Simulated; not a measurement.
# CuSn3: one candidate of a structure search, part 2 of 3

The task: take a trial cell of CuSn3 to zero force and stress.

DFT PBE, scalar-relativistic, plane waves, PAW. Earlier steps stand in the parts before.

## (3) Rough relaxation on the coarse mesh

Input file input.yaml:

```yaml
crystal:
  lattice:
    - [3.24883798, 0.0, 0.0]
    - [0.0, 3.24883798, 0.0]
    - [0.0, 0.0, 9.18910146]
  atoms:
    - { symbol: Cu, position: [0.0, 0.0, 0.5] }
    - { symbol: Sn, position: [0.0, 0.0, 0.0] }
    - { symbol: Sn, position: [0.5, 0.5, 0.25] }
    - { symbol: Sn, position: [0.5, 0.5, 0.75] }
basis:
  ecutwfc: 420
kpoints:
  mp_grid: { grid: [6, 6, 2] }
hamiltonian:
  xc: pbe
scf:
  occupations: { method: gaussian, width: 0.1 }
  lower_state_search: "off"
output:
  forces: true
  stress: true
  eigenvalues: true
relax:
  adjacent_minimum: "off"
  f_tol: 0.04
  max_steps: 70
  cell: { stress_tol: 0.4 }
```

The run is started by

```sh
> dft run input.yaml --threads 1 --pin off --max-ram 2560MiB --backend cpu --events-out ev --progress --plain --runs-dir out
```

The program printed:

```text
Warning: RAYON_NUM_THREADS=1 ignored (pool sized by the plan → 1); use --threads N
Engine: dft, x86_64-unknown-linux-gnu
Pseudopotentials: kind: paw
Pseudopotential: Cu, paw, valence charge 19, recommended cutoff 420 eV (normal), Cu.paw
Pseudopotential: Sn, paw, valence charge 14, recommended cutoff 420 eV (normal), Sn.paw
Functional definition: PBE
  parameter kappa = 0.804
  parameter beta = 0.06672455060314922
  exchange = pbe_x(kappa = kappa, mu = beta*pi^2/3)
  correlation = pbe_c(beta = beta)
Crystal: 4 atoms, lattice volume = 96.990 Å³
Basis set: ecut = 420 eV, 1887 PW (Γ), exchange–correlation on 48×48×128 points (8 copies of the dense FFT grid, shifted against one another)
Bands: 37, of which v1, the nominal top of the filled ones, is band 31 counted from 1 (30 counted from 0)
Symmetry: 16 space group operations
Space group: P4/mmm (ITA 123), of the structure as read, at distance tolerance 4.6e-5 Å
k-points: 20 of 72
Non-local potential: Cu, projectors of the file, l = 0: 3, l = 1: 2, l = 2: 3, l = 3: 1
Non-local potential: Sn, projectors of the file, l = 0: 2, l = 1: 2, l = 2: 2, l = 3: 2
PAW form: soft (Blöchl's): semilocal exchange-correlation on the pseudo side does not see the compensation charge
PAW one-centre angular grid: Cu, 590 points (default); XC on 64 Gauss nodes
PAW one-centre angular grid: Sn, 590 points (default); XC on 64 Gauss nodes
Initial density: superposition of atomic densities (neutral atoms: chi_scale 0, normalization atom), corrected by the library's trained network
Initial wavefunctions: pseudopotential atomic-orbital guess
Functional: x = pbe(κ = 0.804, μ = 0.2195149727645171), c = pbe(β = 0.06672455060314922)
SCF iter   1: F=—  HF=-24696.532595 eV  |F-HF|=—  |Δ(HF+E_count)|=         —  Δρ=3.60e-3  dr2=1.19e-1  ethr=1.77e-3  ⟨swp⟩=6.7  Hψ=3051  notcnv=0  defer=2
preconditioner: auto → Kerker (q_TF=auto, 2.525 Å⁻¹)  [metal: Δε(μ)=0.060 eV  Ē_g=16.885 eV  σ=0.100 eV  W_gap=0.31  n_scr=26 (ndim 8)  ℏωp=27.4 eV  f_vac=0.000  D(μ)=2.74/eV (n_scr^D=18)]
SCF iter   2: F=—  HF=-24696.525717 eV  |F-HF|=—  |Δ(HF+E_count)|=   6.88e-3  Δρ=2.37e-3  dr2=6.05e-2  ethr=1.94e-4  ⟨swp⟩=1.0  Hψ=900  notcnv=0  defer=2
SCF iter   3: F=—  HF=-24696.518736 eV  |F-HF|=—  |Δ(HF+E_count)|=   6.98e-3  Δρ=1.82e-3  dr2=8.41e-3  ethr=9.92e-5  ⟨swp⟩=1.4  Hψ=738  notcnv=0  defer=2
SCF iter   4: F=—  HF=-24696.517802 eV  |F-HF|=—  |Δ(HF+E_count)|=   9.34e-4  Δρ=5.44e-4  dr2=4.41e-4  ethr=1.38e-5  ⟨swp⟩=2.0  Hψ=809  notcnv=0  defer=2
SCF iter   5: F=—  HF=-24696.517800 eV  |F-HF|=—  |Δ(HF+E_count)|=   2.55e-6  Δρ=1.79e-4  dr2=2.32e-4  ethr=7.22e-7  ⟨swp⟩=1.9  Hψ=803  notcnv=0  defer=2
SCF iter   6: F=—  HF=-24696.517777 eV  |F-HF|=—  |Δ(HF+E_count)|=   2.27e-5  Δρ=5.82e-5  dr2=1.15e-5  ethr=3.81e-7  ⟨swp⟩=1.5  Hψ=732  notcnv=0  defer=2
SCF iter   7: F=—  HF=-24696.517789 eV  |F-HF|=—  |Δ(HF+E_count)|=   1.19e-5  Δρ=2.23e-5  dr2=6.35e-7  ethr=1.89e-8  ⟨swp⟩=2.0  Hψ=1231  notcnv=0  defer=3
SCF iter   8: F=-24696.517789 eV  HF=-24696.517789 eV  |F-HF|=3.06e-9  |Δ(HF+E_count)|=   1.52e-7  Δρ=6.29e-6  dr2=5.69e-8  ethr=1.64e-10  ⟨swp⟩=9.5  Hψ=3514  notcnv=0
SCF 1 converged in 8 iterations: F = -24696.517789 eV  dr2 = 5.69e-8
relax step   1: F+E_penalty+E_count = -24696.51778860 eV  Δ(F+E_penalty+E_count) = +0.000e0 eV  max|allowed force component| = 1.450e0 eV/Å  Δτ_max = 0.0000 Å  P = +0.000 GPa  Ω = 96.990 Å³  (8 SCF iters, dr2 threshold 1.00e-7 eV, accepted)
Crystal: 4 atoms, lattice volume = 96.991 Å³
Basis set: ecut = 420 eV, 1903 PW (Γ), exchange–correlation on 48×48×128 points (8 copies of the dense FFT grid, shifted against one another)
Initial density: handed on by an earlier stage of this run
Initial wavefunctions: those handed on with the density
iter 1 solved again at ethr=1.37e-4 eV; its pass at ethr=3.10e-3 eV (dr2=8.33e-2 eV) is discarded
SCF iter   1: F=—  HF=-24697.040733 eV  |F-HF|=—  |Δ(HF+E_count)|=         —  Δρ=7.98e-3  dr2=8.16e-2  ethr=1.37e-4  ⟨swp⟩=1.2  Hψ=3462  notcnv=0
preconditioner: auto → Resta (q_TF=auto, 2.525 Å⁻¹)  ε∞=3.6  [insulator: Δε(μ)=0.163 eV  Ē_g=16.906 eV  σ=0.100 eV  W_gap=0.75  n_scr=26 (ndim 8)  ℏωp=27.4 eV  f_vac=0.000  D(μ)=1.41/eV (n_scr^D=4)  ε∞_Penn≈3.6]
SCF iter   2: F=—  HF=-24697.029317 eV  |F-HF|=—  |Δ(HF+E_count)|=   1.14e-2  Δρ=2.61e-3  dr2=5.73e-3  ethr=1.34e-4  ⟨swp⟩=2.0  Hψ=949  notcnv=0
preconditioner: auto → Kerker (q_TF=auto, 2.525 Å⁻¹)  [metal: Δε(μ)=0.096 eV  Ē_g=16.913 eV  σ=0.100 eV  W_gap=0.50  n_scr=26 (ndim 8)  ℏωp=27.4 eV  f_vac=0.000  D(μ)=2.00/eV (n_scr^D=4)]
SCF iter   3: F=—  HF=-24697.028173 eV  |F-HF|=—  |Δ(HF+E_count)|=   1.14e-3  Δρ=1.89e-3  dr2=3.31e-3  ethr=9.40e-6  ⟨swp⟩=2.0  Hψ=865  notcnv=0
SCF iter   4: F=—  HF=-24697.027803 eV  |F-HF|=—  |Δ(HF+E_count)|=   3.70e-4  Δρ=7.30e-4  dr2=5.98e-4  ethr=5.42e-6  ⟨swp⟩=2.0  Hψ=858  notcnv=0
SCF iter   5: F=—  HF=-24697.027733 eV  |F-HF|=—  |Δ(HF+E_count)|=   6.96e-5  Δρ=1.43e-4  dr2=2.30e-5  ethr=9.80e-7  ⟨swp⟩=2.0  Hψ=904  notcnv=0
SCF iter   6: F=—  HF=-24697.027730 eV  |F-HF|=—  |Δ(HF+E_count)|=   3.20e-6  Δρ=4.54e-5  dr2=2.50e-6  ethr=3.78e-8  ⟨swp⟩=2.3  Hψ=1237  notcnv=0
SCF iter   7: F=—  HF=-24697.027730 eV  |F-HF|=—  |Δ(HF+E_count)|=   3.35e-7  Δρ=1.70e-5  dr2=6.36e-7  ethr=6.56e-10  ⟨swp⟩=7.1  Hψ=3314  notcnv=0
SCF iter   8: F=-24697.027730 eV  HF=-24697.027730 eV  |F-HF|=4.67e-8  |Δ(HF+E_count)|=   1.56e-9  Δρ=4.63e-6  dr2=6.28e-8  ethr=6.56e-10  ⟨swp⟩=4.5  Hψ=2367  notcnv=0
the search or the solves at the SCF's close seem to have found levels that the self-consistency loop had missed (the run counts 1). By its estimate they hold under 1e-12 electrons; where the run keeps them, the occupations were computed again with them
SCF 2 converged in 8 iterations: F = -24697.027730 eV  dr2 = 6.28e-8
relax step   2: F+E_penalty+E_count = -24697.02772971 eV  Δ(F+E_penalty+E_count) = -5.099e-1 eV  max|allowed force component| = 1.072e0 eV/Å  Δτ_max = 0.1950 Å  P = -2.061 GPa  Ω = 96.991 Å³  energy of the carried Pulay correction = -5.919e-8 eV  (8 SCF iters, dr2 threshold 4.00e-7 eV, accepted)
Crystal: 4 atoms, lattice volume = 92.826 Å³
Basis set: ecut = 420 eV, 1831 PW (Γ), exchange–correlation on 48×48×128 points (8 copies of the dense FFT grid, shifted against one another)
iter 1 solved again at ethr=2.56e-4 eV; its pass at ethr=3.10e-3 eV (dr2=1.56e-1 eV) is discarded
SCF iter   1: F=—  HF=-24697.379363 eV  |F-HF|=—  |Δ(HF+E_count)|=         —  Δρ=1.53e-2  dr2=1.57e-1  ethr=2.56e-4  ⟨swp⟩=1.1  Hψ=3782  notcnv=0
preconditioner: auto → Kerker (q_TF=auto, 2.544 Å⁻¹)  [metal: Δε(μ)=0.034 eV  Ē_g=17.130 eV  σ=0.100 eV  W_gap=0.19  n_scr=26 (ndim 8)  ℏωp=28.1 eV  f_vac=0.000  D(μ)=2.24/eV (n_scr^D=18)]
SCF iter   2: F=—  HF=-24697.360539 eV  |F-HF|=—  |Δ(HF+E_count)|=   1.88e-2  Δρ=3.63e-3  dr2=1.16e-2  ethr=2.56e-4  ⟨swp⟩=2.0  Hψ=985  notcnv=0
SCF iter   3: F=—  HF=-24697.357694 eV  |F-HF|=—  |Δ(HF+E_count)|=   2.84e-3  Δρ=2.62e-3  dr2=6.31e-3  ethr=1.90e-5  ⟨swp⟩=2.0  Hψ=988  notcnv=0
SCF iter   4: F=—  HF=-24697.356847 eV  |F-HF|=—  |Δ(HF+E_count)|=   8.47e-4  Δρ=4.84e-4  dr2=2.25e-4  ethr=1.03e-5  ⟨swp⟩=2.0  Hψ=840  notcnv=0
SCF iter   5: F=—  HF=-24697.356923 eV  |F-HF|=—  |Δ(HF+E_count)|=   7.62e-5  Δρ=1.49e-4  dr2=3.21e-5  ethr=3.68e-7  ⟨swp⟩=2.0  Hψ=1022  notcnv=0
SCF iter   6: F=—  HF=-24697.356923 eV  |F-HF|=—  |Δ(HF+E_count)|=   2.83e-7  Δρ=4.60e-5  dr2=5.74e-6  ethr=5.26e-8  ⟨swp⟩=2.8  Hψ=1156  notcnv=0
SCF iter   7: F=-24697.356922 eV  HF=-24697.356922 eV  |F-HF|=1.66e-7  |Δ(HF+E_count)|=   2.80e-7  Δρ=1.42e-5  dr2=3.58e-7  ethr=6.56e-10  ⟨swp⟩=6.5  Hψ=3354  notcnv=0
SCF 3 converged in 7 iterations: F = -24697.356922 eV  dr2 = 3.58e-7
relax step   3: F+E_penalty+E_count = -24697.35692227 eV  Δ(F+E_penalty+E_count) = -3.292e-1 eV  max|allowed force component| = 4.094e-1 eV/Å  Δτ_max = 0.1950 Å  P = -0.049 GPa  Ω = 92.826 Å³  energy of the carried Pulay correction = +1.193e-3 eV  (7 SCF iters, dr2 threshold 4.00e-7 eV, accepted)
Crystal: 4 atoms, lattice volume = 92.048 Å³
Basis set: ecut = 420 eV, 1807 PW (Γ), exchange–correlation on 48×48×128 points (8 copies of the dense FFT grid, shifted against one another)
iter 1 solved again at ethr=1.09e-4 eV; its pass at ethr=3.10e-3 eV (dr2=6.65e-2 eV) is discarded
SCF iter   1: F=—  HF=-24697.395569 eV  |F-HF|=—  |Δ(HF+E_count)|=         —  Δρ=8.10e-3  dr2=6.65e-2  ethr=1.09e-4  ⟨swp⟩=1.2  Hψ=3682  notcnv=0
preconditioner: auto → Kerker (q_TF=auto, 2.547 Å⁻¹)  [metal: Δε(μ)=0.065 eV  Ē_g=17.275 eV  σ=0.100 eV  W_gap=0.35  n_scr=26 (ndim 8)  ℏωp=28.2 eV  f_vac=0.000  D(μ)=1.26/eV (n_scr^D=4)]
SCF iter   2: F=—  HF=-24697.389494 eV  |F-HF|=—  |Δ(HF+E_count)|=   6.08e-3  Δρ=2.28e-3  dr2=1.52e-2  ethr=1.09e-4  ⟨swp⟩=2.0  Hψ=899  notcnv=0
SCF iter   3: F=—  HF=-24697.387832 eV  |F-HF|=—  |Δ(HF+E_count)|=   1.66e-3  Δρ=1.77e-3  dr2=8.39e-3  ethr=2.50e-5  ⟨swp⟩=1.0  Hψ=740  notcnv=0
SCF iter   4: F=—  HF=-24697.386924 eV  |F-HF|=—  |Δ(HF+E_count)|=   9.08e-4  Δρ=4.43e-4  dr2=8.96e-4  ethr=1.38e-5  ⟨swp⟩=1.4  Hψ=752  notcnv=0
SCF iter   5: F=—  HF=-24697.386807 eV  |F-HF|=—  |Δ(HF+E_count)|=   1.18e-4  Δρ=1.31e-4  dr2=4.93e-5  ethr=1.47e-6  ⟨swp⟩=1.6  Hψ=782  notcnv=0
SCF iter   6: F=—  HF=-24697.386811 eV  |F-HF|=—  |Δ(HF+E_count)|=   3.89e-6  Δρ=5.52e-5  dr2=4.00e-6  ethr=8.09e-8  ⟨swp⟩=2.0  Hψ=926  notcnv=0
SCF iter   7: F=—  HF=-24697.386811 eV  |F-HF|=—  |Δ(HF+E_count)|=   5.84e-9  Δρ=2.46e-5  dr2=8.41e-7  ethr=6.56e-9  ⟨swp⟩=2.4  Hψ=1271  notcnv=0
SCF iter   8: F=-24697.386811 eV  HF=-24697.386811 eV  |F-HF|=3.48e-8  |Δ(HF+E_count)|=   4.09e-8  Δρ=3.98e-6  dr2=3.86e-8  ethr=6.56e-10  ⟨swp⟩=5.7  Hψ=2736  notcnv=0
SCF 4 converged in 8 iterations: F = -24697.386811 eV  dr2 = 3.86e-8
relax step   4: F+E_penalty+E_count = -24697.38681056 eV  Δ(F+E_penalty+E_count) = -2.989e-2 eV  max|allowed force component| = 1.762e-1 eV/Å  Δτ_max = 0.1150 Å  P = +1.372 GPa  Ω = 92.048 Å³  energy of the carried Pulay correction = +1.422e-3 eV  (8 SCF iters, dr2 threshold 4.00e-7 eV, accepted)
Crystal: 4 atoms, lattice volume = 93.529 Å³
Basis set: ecut = 420 eV, 1863 PW (Γ), exchange–correlation on 48×48×128 points (8 copies of the dense FFT grid, shifted against one another)
iter 1 solved again at ethr=2.14e-5 eV; its pass at ethr=3.10e-3 eV (dr2=1.30e-2 eV) is discarded
SCF iter   1: F=—  HF=-24697.399838 eV  |F-HF|=—  |Δ(HF+E_count)|=         —  Δρ=4.00e-3  dr2=1.32e-2  ethr=2.14e-5  ⟨swp⟩=1.1  Hψ=3618  notcnv=0
preconditioner: auto → Kerker (q_TF=auto, 2.541 Å⁻¹)  [metal: Δε(μ)=0.089 eV  Ē_g=17.208 eV  σ=0.100 eV  W_gap=0.46  n_scr=26 (ndim 8)  ℏωp=28.0 eV  f_vac=0.000  D(μ)=1.25/eV (n_scr^D=4)]
SCF iter   2: F=—  HF=-24697.398372 eV  |F-HF|=—  |Δ(HF+E_count)|=   1.47e-3  Δρ=6.93e-4  dr2=1.01e-3  ethr=2.14e-5  ⟨swp⟩=2.0  Hψ=872  notcnv=0
SCF iter   3: F=—  HF=-24697.398133 eV  |F-HF|=—  |Δ(HF+E_count)|=   2.39e-4  Δρ=6.56e-4  dr2=7.80e-4  ethr=1.65e-6  ⟨swp⟩=2.0  Hψ=944  notcnv=0
SCF iter   4: F=—  HF=-24697.398052 eV  |F-HF|=—  |Δ(HF+E_count)|=   8.08e-5  Δρ=1.39e-4  dr2=6.84e-5  ethr=1.28e-6  ⟨swp⟩=2.0  Hψ=800  notcnv=0
SCF iter   5: F=—  HF=-24697.398045 eV  |F-HF|=—  |Δ(HF+E_count)|=   7.23e-6  Δρ=3.88e-5  dr2=5.33e-6  ethr=1.12e-7  ⟨swp⟩=2.0  Hψ=855  notcnv=0
SCF iter   6: F=—  HF=-24697.398045 eV  |F-HF|=—  |Δ(HF+E_count)|=   7.23e-7  Δρ=1.22e-5  dr2=7.25e-7  ethr=8.73e-9  ⟨swp⟩=2.0  Hψ=889  notcnv=0
SCF iter   7: F=-24697.398045 eV  HF=-24697.398045 eV  |F-HF|=4.89e-8  |Δ(HF+E_count)|=   9.47e-8  Δρ=5.75e-6  dr2=6.94e-8  ethr=6.56e-10  ⟨swp⟩=5.5  Hψ=2672  notcnv=0
SCF 5 converged in 7 iterations: F = -24697.398045 eV  dr2 = 6.94e-8
relax step   5: F+E_penalty+E_count = -24697.39804522 eV  Δ(F+E_penalty+E_count) = -1.123e-2 eV  max|allowed force component| = 1.103e-2 eV/Å  Δτ_max = 0.0263 Å  P = +0.067 GPa  Ω = 93.529 Å³  energy of the carried Pulay correction = +9.882e-4 eV  (7 SCF iters, dr2 threshold 4.00e-7 eV, accepted)
Initial wavefunctions: pseudopotential atomic-orbital guess (no wavefunctions were taken with the density)
iter 1 solved again at ethr=7.89e-8 eV; its pass at ethr=3.10e-3 eV (dr2=4.81e-5 eV) is discarded
SCF iter   1: F=—  HF=-24697.397147 eV  |F-HF|=—  |Δ(HF+E_count)|=         —  Δρ=8.63e-5  dr2=5.27e-7  ethr=7.89e-8  ⟨swp⟩=3.5  Hψ=5038  notcnv=0
preconditioner: auto → Kerker (q_TF=auto, 2.541 Å⁻¹)  [metal: Δε(μ)=0.088 eV  Ē_g=17.195 eV  σ=0.100 eV  W_gap=0.46  n_scr=26 (ndim 8)  ℏωp=28.0 eV  f_vac=0.000  D(μ)=1.21/eV (n_scr^D=4)]
SCF iter   2: F=—  HF=-24697.397156 eV  |F-HF|=—  |Δ(HF+E_count)|=   8.86e-6  Δρ=5.09e-5  dr2=6.49e-7  ethr=8.64e-10  ⟨swp⟩=2.0  Hψ=1349  notcnv=0
SCF iter   3: F=—  HF=-24697.397163 eV  |F-HF|=—  |Δ(HF+E_count)|=   6.44e-6  Δρ=1.60e-5  dr2=5.41e-8  ethr=8.64e-10  ⟨swp⟩=2.0  Hψ=829  notcnv=0
SCF iter   4: F=—  HF=-24697.397163 eV  |F-HF|=—  |Δ(HF+E_count)|=   6.94e-7  Δρ=1.63e-6  dr2=3.47e-9  ethr=8.86e-11  ⟨swp⟩=2.0  Hψ=1329  notcnv=0
iter 5 did not close the SCF: its close was put off for the readings that it lacked (scf_convergence_deferred on its scf_iter line)
SCF iter   5: F=-24697.397163 eV  HF=-24697.397163 eV  |F-HF|=1.11e-9  |Δ(HF+E_count)|=  9.75e-10  Δρ=1.22e-6  dr2=2.34e-9  ethr=5.68e-12  ⟨swp⟩=2.0  Hψ=1336  notcnv=0
SCF iter   6: F=-24697.397163 eV  HF=-24697.397163 eV  |F-HF|=6.11e-10  |Δ(HF+E_count)|=  2.76e-10  Δρ=4.47e-7  dr2=6.26e-10  ethr=3.83e-12  ⟨swp⟩=2.9  Hψ=2481  notcnv=0
SCF 6 converged in 6 iterations: F = -24697.397163 eV  dr2 = 6.26e-10
relax step   6: F+E_penalty+E_count = -24697.39716325 eV  Δ(F+E_penalty+E_count) = +8.820e-4 eV  max|allowed force component| = 1.093e-2 eV/Å  Δτ_max = 0.0000 Å  P = +0.065 GPa  Ω = 93.529 Å³  stress off target by 1.37e-1 GPa  SCF on the basis re-selected at this cell (its energy is not comparable with the rows above)  (6 SCF iters)
basis re-selected at this cell: Δ(F+E_penalty+E_count) = +8.820e-4 eV, ΔP = -0.003 GPa vs the last step (what re-selecting the basis moved, of the pressure what is left beyond the Pulay correction that the steps carried, after the strain that the cell walked since its last selection, with what the two solves' SCF thresholds leave and, on support functions, any second-order correction that the steps lacked; it is no measure of the basis error at this ecutwfc). This SCF's stress stands 1.37e-1 GPa from its target on what of the cell is left free (relax.cell.stress_tol is 4.00e-1 GPa) and its largest allowed force component is 1.09e-2 eV/Å (relax.f_tol is 4.00e-2 eV/Å): within both
SCF converged after 6 iterations
Free energy (F): -24697.397163 eV
Harris-Foulkes:  -24697.397163 eV  (|F-HF|=6.11e-10)
Internal energy: -24697.391120 eV  (E = F + TS)
E sigma→0 (E₀):  -24697.394141 eV
Entropy (-TS):   -0.006044 eV (-1.511 meV/atom)
Fermi energy:    11.729591 eV
--- Per-component energies (eV) ---
  E_band       = -673.301874
  E_kinetic    = 857.850947
  E_local      = -8838.023118  (includes V_loc(G=0)·N_el)
  E_nonlocal   = 296.467910
  E_hartree    = 4466.963120
  E_xc         = -1236.910962
  E_vxc        = -402.908523  (∫ρ·V_xc dr)
  E_paw        = -14073.059769  (= ΣΔE_a)
  E_vpaw       = -1520.613624  (= ΣTr[D̂ρ^β])
  E_aug_tail   = 0.000277  (compensation charges beyond the density's cutoff)
  E_ewald      = -6170.679526
  E_smearing   = -0.006044  (= −TS)
  E_closure    = 0.000000  (closes the sum)
  Σ components = -24697.397163   (vs F -24697.397163, Δ=0.00e0)
--- Forces (eV/Å), atoms counted from 1 ---
  atom   1  Cu     0.00000000     0.00000000     0.00000000
  atom   2  Sn    -0.00000000     0.00000000     0.00000000
  atom   3  Sn     0.00000000     0.00000000     0.01093003
  atom   4  Sn     0.00000000     0.00000000    -0.01093003
  max |Σ_I F_I| component: 1.73e-18 eV/Å
--- Stress (GPa, compression-positive) ---
        0.137139       0.000000       0.000000
        0.000000       0.137139      -0.000000
        0.000000      -0.000000      -0.080592
  P = ⅓ Tr σ = 0.0646 GPa (0.646 kbar)
--- Band table (eV; the first three rows and the last of 20) ---
  k-point 0: bands = ["-101.1968", "-58.5970", "-58.5678", "-58.5678", "-10.0687", "-10.0482", "-10.0424", "-9.9617", "-9.9249", "-9.8932", "-9.8550", "-9.8550", "-9.8064", "-9.8064", "-9.7906", "-9.7819", "-9.7819", "-9.7742", "-9.7722", "0.5913", "2.1066", "2.5794", "7.6781", "8.2179", "8.6323", "8.6536", "8.6536", "8.8994", "9.3961", "15.3588", "15.3588", "16.0418", "17.2620", "17.2620", "17.4477", "17.4477", "18.8947"]
  k-point 1: bands = ["-101.1968", "-58.5969", "-58.5678", "-58.5678", "-10.0679", "-10.0507", "-10.0406", "-9.9606", "-9.9268", "-9.8924", "-9.8570", "-9.8570", "-9.7975", "-9.7975", "-9.7904", "-9.7887", "-9.7887", "-9.7752", "-9.7713", "0.9576", "1.1123", "3.7083", "6.1711", "8.2179", "8.5893", "8.6533", "8.6533", "8.8994", "12.0274", "13.2131", "15.7205", "15.7205", "16.1002", "16.1002", "18.6063", "18.6063", "19.2758"]
  k-point 2: bands = ["-101.1967", "-58.5969", "-58.5687", "-58.5678", "-10.0311", "-10.0099", "-10.0068", "-9.9379", "-9.9008", "-9.8856", "-9.8577", "-9.8512", "-9.8282", "-9.8157", "-9.8061", "-9.7978", "-9.7940", "-9.7902", "-9.7808", "1.0192", "2.5064", "2.9968", "7.9120", "8.2550", "8.3194", "8.6785", "8.8240", "9.3698", "9.4590", "12.3546", "13.6399", "14.1220", "15.8713", "16.6022", "17.6454", "17.8839", "19.0037"]
  k-point 19: bands = ["-101.1965", "-58.5965", "-58.5709", "-58.5709", "-9.9577", "-9.9564", "-9.9526", "-9.9526", "-9.9525", "-9.8744", "-9.8744", "-9.8487", "-9.8487", "-9.8163", "-9.7898", "-9.7473", "-9.6945", "-9.6771", "-9.6767", "6.2623", "7.7363", "7.7363", "7.9000", "8.1433", "8.6340", "8.9569", "8.9569", "9.1463", "9.3732", "9.6560", "9.6560", "12.0487", "12.1355", "12.1355", "13.5181", "13.8925", "13.9145"]
--- Relaxed structure (5 steps of the walk, 5 accepted, 1 SCFs on fresh bases) ---
  F+E_penalty+E_count = -24697.39716325 eV   max|allowed force component| = 1.093e-2 eV/Å   (the final SCF, on the basis selected at the relaxed cell)
  cell:  # Å, volume = 93.5286 Å³
    - [3.1812132908210864, 1.3788611006405242e-33, 0.0]
    - [1.3788611006405242e-33, 3.1812132908210864, 0.0]
    - [0.0, 0.0, 9.241847775249957]
  atoms:
    - { symbol: Cu, position: [-1.2550809948769288e-34, 1.5977968384964588e-35, 0.5] }
    - { symbol: Sn, position: [3.936600906440551e-35, -3.47347138803578e-36, 7.551221339879762e-19] }
    - { symbol: Sn, position: [0.49999999999999994, 0.49999999999999994, 0.3020926638403651] }
    - { symbol: Sn, position: [0.49999999999999994, 0.49999999999999994, 0.6979073361596347] }
```

It took 34 s on 1 thread of Intel Xeon at 2.70GHz, shared host; peak memory 0.43 GiB.

The steps of the relaxation:

```csv
step,energy from step 1 (eV/cell),largest force component (eV/Å),pressure (GPa),volume (Å³)
1,0.0000,1.4499,0.00,96.99
2,-0.5099,1.0724,-2.06,96.99
3,-0.8391,0.4094,-0.05,92.83
4,-0.8690,0.1762,1.37,92.05
5,-0.8803,0.0110,0.07,93.53
6,-0.8794,0.0109,0.06,93.53
```

Step 1 is the start. Step 6 repeats the geometry before it on a plane-wave basis chosen anew for that cell, so its energy need not be comparable with the rows above.

|  | before | after | change |
| --- | --- | --- | --- |
| a (Å) | 3.249 | 3.181 | -2.1 % |
| b (Å) | 3.249 | 3.181 | -2.1 % |
| c (Å) | 9.189 | 9.242 | +0.6 % |
| volume (Å³/atom) | 24.25 | 23.38 | -3.6 % |
| shortest distance (Å) | 3.249 | 2.899 | -10.8 % |
| space group (0.01 Å) | P4/mmm | P4/mmm | same |

Forces and stress were held to the start's 16 operations: a distortion of lower symmetry was not tested.

[end of part 2 of 3]
